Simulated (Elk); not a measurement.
# SrCa: the cost of one run

Method: DFT PBEsol, all-electron APW+lo, scalar-relativistic unless said, in Elk 11.2.3 (patched build).

3 further runs of the same task are left out: 3 set aside as unsound or not needed.

### Step 1. The system as given

The structure is hexagonal, space group P-6m2 (No. 187). The conventional cell has a = 4.128 Å, b = 4.128 Å, c = 6.789 Å, α = 90.00°, β = 90.00°, γ = 120.00°. Sr (site symmetry -6m2) is surrounded by 6 Sr at 4.13 Å and 6 Ca at 4.15 Å. Ca (site symmetry -6m2) is surrounded by 6 Ca at 4.13 Å and 6 Sr at 4.15 Å.

Structure file:

```
Sr Ca
1.0
     4.12834    0.00000    0.00000
    -2.06417    3.57525    0.00000
     0.00000    0.00000    6.78875
Sr Ca
1 1
Direct
  0.66667 0.33333 0.50000
  0.00000 0.00000 0.00000
```

Cartesian axes are those of the input's lattice vectors. The structure goes back to a database entry.

### Step 2. Reference run, ground state, Elk

Input file elk.in:

```
tasks
  0

xctype
  22

rgkmax
  7.5

gmaxvr
  14.0

lmaxapw
  9

lmaxo
  7

lmaxi
  2

nrmtscf
  1.5

lradstp
  4

nempty
  5

epspot
  1e-06

epsengy
  0.0001

maxscl
  150

swidth
  0.002

sppath
  './'

avec
  7.80142768634 0.00000000000 0.00000000000
  -3.90071384317 6.75623456216 0.00000000000
  0.00000000000 0.00000000000 12.82886893110

atoms
  2
  'Sr.in'
  1
  0.666666666667 0.333333333333 0.500000000000   0.000 0.000 0.000
  'Ca.in'
  1
  0.000000000000 0.000000000000 0.000000000000   0.000 0.000 0.000

ngridk
  8 8 4
```

The species files are Elk's own, with muffin-tin radii of Sr 2.6, Ca 2.4 bohr and local orbitals added for Sr d, Ca d.

Command:

```sh
$ OMP_NUM_THREADS=1 elk
```

Q: Estimate wall time and peak memory on 1 thread of Arm Neoverse V1, shared host.

About 44 s, with a peak of 0.1 GiB.
